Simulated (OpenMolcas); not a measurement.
# One shape, several levels: doublet CH5BClNO+

Aim: a comparison of 4 runs (UHF/3-21G, UHF/6-31G*, U-r2SCAN/6-31G*, UBLYP/6-31G*) of doublet CH5BClNO+. 

Program for the calculation: OpenMolcas 26.06.

2 further runs of the same task are left out: 1 that didn't finish, 1 set aside as unsound or not needed.

**1. The molecule**

CH5BClNO+ has 10 atoms, charge +1, and is taken as a doublet. SMILES of the parent species: `NB(Cl)CO`. The coordinates come from a PBE0-D4/def2-TZVP relaxation. This is one conformer, not always the lowest. That shape belongs to the parent species and isn't relaxed for this state.

Bond lengths: N1–B2 1.386 Å, B2–Cl3 1.784 Å, B2–C4 1.577 Å, C4–O5 1.413 Å, N1–H6 1.005 Å, N1–H7 1.006 Å, C4–H8 1.096 Å, C4–H9 1.105 Å, O5–H10 0.962 Å. Some angles: N1–B2–Cl3 118.3°, N1–B2–C4 123.5°, Cl3–B2–C4 118.2°, B2–C4–O5 116.0°, B2–N1–H6 123.2°, B2–N1–H7 122.4°, B2–C4–H8 109.8°, B2–C4–H9 107.4°, O5–C4–H8 107.3°, O5–C4–H9 110.4°.

**2. The energy at UHF/3-21G (run 1)**

Input file mol.input:

```
* CH5BClNO Hartree-Fock

&gateway
 baslib=$CurrDir
 coord
 10
 angstrom
 N       -1.481300       0.770100       0.263800
 B       -0.131200       0.458300       0.272600
 Cl       0.978400       1.531400       1.166200
 C        0.484800      -0.764800      -0.509200
 O        1.724500      -1.243900      -0.030200
 H       -1.860400       1.585400       0.713900
 H       -2.164100       0.196600      -0.201200
 H       -0.217400      -1.606600      -0.495200
 H        0.570000      -0.469000      -1.570200
 H        2.179800      -0.508700       0.392200
 basis=3-21G
 group=NoSym

&seward

&scf
 uhf
 charge=1
 spin=2
 thresholds=1e-10 1e-07 1e-07 1e-05
 prorbitals=1 1
```

The basis set 3-21G is read from a file made from the Basis Set Exchange's data (not shown).

Run with:

```bash
$ export MOLCAS_MEM=1860
$ pymolcas mol.input > mol.log
```

What it wrote:

```text
--- Start Module: gateway ---
[...]
--- Stop Module: gateway /rc=_RC_ALL_IS_WELL_ ---
--- Start Module: seward ---
[...]
      Basis functions           59
--- Stop Module: seward /rc=_RC_ALL_IS_WELL_ ---
[...]
--- Start Module: scf ---
[...]
       Convergence after  29 Iterations
[...]
::    Total SCF energy                               -650.7464445293
[...]
      Total spin, S                                     0.5044215326
[...]
      Total electronic charge=   47.000000
      Total            charge=    1.000000
[...]
      Dipole Moment (debye):
      Origin of the operator (angstrom)=    0.4722    0.4246    0.4269
                   X= -9.3971E-01               Y= -4.4951E+00               Z= -3.6222E+00           Total=  5.8488E+00
      Center of Charge (angstrom)
[...]
--- Stop Module: scf /rc=_RC_ALL_IS_WELL_ ---
[...]
```

Wall time 7.2 s (1 thread of AMD EPYC 7R43 (Zen 3), shared host); peak memory 0.39 GiB.

**3. A single-point energy at UHF/6-31G(d) (spherical functions) (run 2)**

Input file calc.inp:

```
&gateway
 baslib=$CurrDir
 coord
 10
 angstrom
 N       -1.481300       0.770100       0.263800
 B       -0.131200       0.458300       0.272600
 Cl       0.978400       1.531400       1.166200
 C        0.484800      -0.764800      -0.509200
 O        1.724500      -1.243900      -0.030200
 H       -1.860400       1.585400       0.713900
 H       -2.164100       0.196600      -0.201200
 H       -0.217400      -1.606600      -0.495200
 H        0.570000      -0.469000      -1.570200
 H        2.179800      -0.508700       0.392200
 basis=6-31Gs
 group=NoSym

&seward

&scf
 uhf
 charge=1
 spin=2
 thresholds=1e-10 1e-07 1e-07 1e-05
 prorbitals=1 2
```

The basis set 6-31G* is read from a file made from the Basis Set Exchange's data (not shown).

Run with:

```bash
$ export MOLCAS_MEM=1860
$ pymolcas calc.inp > calc.log
```

What it wrote:

```text
--- Start Module: gateway ---
[...]
--- Stop Module: gateway /rc=_RC_ALL_IS_WELL_ ---
--- Start Module: seward ---
[...]
      Basis functions           84
--- Stop Module: seward /rc=_RC_ALL_IS_WELL_ ---
[...]
--- Start Module: scf ---
[...]
       Convergence after  53 Iterations
[...]
::    Total SCF energy                               -653.9943241505
[...]
      Total spin, S                                     0.5056802593
[...]
      Total electronic charge=   47.000000
      Total            charge=    1.000000
[...]
      Dipole Moment (debye):
      Origin of the operator (angstrom)=    0.4722    0.4246    0.4269
                   X= -3.3903E-01               Y= -4.3422E+00               Z= -3.2362E+00           Total=  5.4260E+00
      Center of Charge (angstrom)
[...]
--- Stop Module: scf /rc=_RC_ALL_IS_WELL_ ---
[...]
```

Wall time 22 s (1 thread of AMD EPYC 7R43 (Zen 3), shared host); peak memory 0.46 GiB.

**4. A single-point energy at U-r2SCAN/6-31G(d) (spherical functions) (run 3)**

Changes to mol.input since step 2:

```diff
@@ -1,6 +1,4 @@
-* CH5BClNO Hartree-Fock
-
-&gateway
- baslib=$CurrDir
- coord
+&GATEWAY
+ BasLib=$CurrDir
+ Coord
  10
@@ -17,12 +15,18 @@
  H        2.179800      -0.508700       0.392200
- basis=3-21G
- group=NoSym
+ Basis=6-31Gs
+ Group=NoSym
 
-&seward
+&SEWARD
+ GridInput
+ Grid=UltraFine
+ End of Grid
 
-&scf
- uhf
- charge=1
- spin=2
- thresholds=1e-10 1e-07 1e-07 1e-05
- prorbitals=1 1
+&SCF
+ UHF
+ Charge=1
+ Spin=2
+ KSDFT=2
+ 1.0 MGGA_X_R2SCAN
+ 1.0 MGGA_C_R2SCAN
+ Thresholds=1e-10 1e-07 1e-07 1e-05
+ PrOrbitals=1 1
```

The basis set 6-31G* is read from a file made from the Basis Set Exchange's data (not shown).

Run with:

```bash
$ export MOLCAS_MEM=1860
$ pymolcas mol.input > mol.log
```

What it wrote:

```text
--- Start Module: gateway ---
[...]
--- Stop Module: gateway /rc=_RC_ALL_IS_WELL_ ---
--- Start Module: seward ---
[...]
      Basis functions           84
--- Stop Module: seward /rc=_RC_ALL_IS_WELL_ ---
[...]
--- Start Module: scf ---
[...]
       Convergence after  45 Iterations
[...]
::    Total KS-DFT energy                            -655.7027480718
[...]
      Total spin, S                                     0.5033440201
[...]
      Total electronic charge=   47.000000
      Total            charge=    1.000000
[...]
      Dipole Moment (debye):
      Origin of the operator (angstrom)=    0.4722    0.4246    0.4269
                   X= -3.4879E+00               Y= -1.2388E+00               Z= -2.3496E+00           Total=  4.3841E+00
      Center of Charge (angstrom)
[...]
--- Stop Module: scf /rc=_RC_ALL_IS_WELL_ ---
[...]
```

Wall time 2.9 min (1 thread of AMD EPYC 7R43 (Zen 3), shared host); peak memory 0.46 GiB.

**5. A single-point energy at UBLYP/6-31G(d) (spherical functions) (run 4)**

Input file job.input:

```
>>> EXPORT MOLCAS_PRINT=2
&GATEWAY
BasLib = $CurrDir
Coord
10
angstrom
N       -1.481300       0.770100       0.263800
B       -0.131200       0.458300       0.272600
Cl       0.978400       1.531400       1.166200
C        0.484800      -0.764800      -0.509200
O        1.724500      -1.243900      -0.030200
H       -1.860400       1.585400       0.713900
H       -2.164100       0.196600      -0.201200
H       -0.217400      -1.606600      -0.495200
H        0.570000      -0.469000      -1.570200
H        2.179800      -0.508700       0.392200
Basis = 6-31Gs
Group = NoSym
&SEWARD
GridInput
Grid=UltraFine
End of Grid
&SCF
UHF
Charge = 1
Spin = 2
KSDFT = BLYP
Thresholds = 1e-10 1e-07 1e-07 1e-05
PrOrbitals = 1 2
```

The basis set 6-31G* is read from a file made from the Basis Set Exchange's data (not shown).

Run with:

```bash
$ export MOLCAS_MEM=1860
$ pymolcas job.input > job.log
```

What it wrote:

```text
--- Start Module: gateway ---
[...]
--- Stop Module: gateway /rc=_RC_ALL_IS_WELL_ ---
--- Start Module: seward ---
[...]
      Basis functions           84
--- Stop Module: seward /rc=_RC_ALL_IS_WELL_ ---
[...]
--- Start Module: scf ---
[...]
       Convergence after  32 Iterations
[...]
::    Total KS-DFT energy                            -655.7771652872
[...]
      Total spin, S                                     0.5014240634
[...]
      Total electronic charge=   47.000000
      Total            charge=    1.000000
[...]
      Dipole Moment (debye):
      Origin of the operator (angstrom)=    0.4722    0.4246    0.4269
                   X= -3.4703E+00               Y= -9.7261E-01               Z= -2.1303E+00           Total=  4.1866E+00
      Center of Charge (angstrom)
[...]
--- Stop Module: scf /rc=_RC_ALL_IS_WELL_ ---
[...]
```

It took 94 s on 1 thread of AMD EPYC 7R43 (Zen 3), shared host; peak memory 0.46 GiB.

**6. All runs side by side**

| run | level | integration grid | energy (Eh) | HOMO energy (eV) | LUMO energy (eV) | ⟨S²⟩ | wall time |
| --- | --- | --- | --- | --- | --- | --- | --- |
| 1 | UHF/3-21G | – | -650.746445 | -16.53 | -6.43 | 0.759 | 7.2 s |
| 2 | UHF/6-31G* (spherical functions) | – | -653.994324 | -16.38 | -6.56 | 0.761 | 22 s |
| 3 | U-r2SCAN/6-31G* (spherical functions) | UltraFine | -655.702748 | -12.94 | -12.56 | 0.757 | 2.9 min |
| 4 | UBLYP/6-31G* (spherical functions) | UltraFine | -655.777165 | -12.57 | -12.26 | 0.753 | 94 s |

**7. What came out**

| quantity | value |
| --- | --- |
| run 4: total energy | -655.77717 Eh |
| run 4: HOMO energy (highest over α and β) | -12.57 eV |
| run 4: LUMO energy (lowest over α and β) | -12.26 eV |
| run 4: ⟨S²⟩ | 0.753 |

**Reading.** Totals of different functionals can't be ranked against each other. All runs together took 4.9 min, the longest 2.9 min.
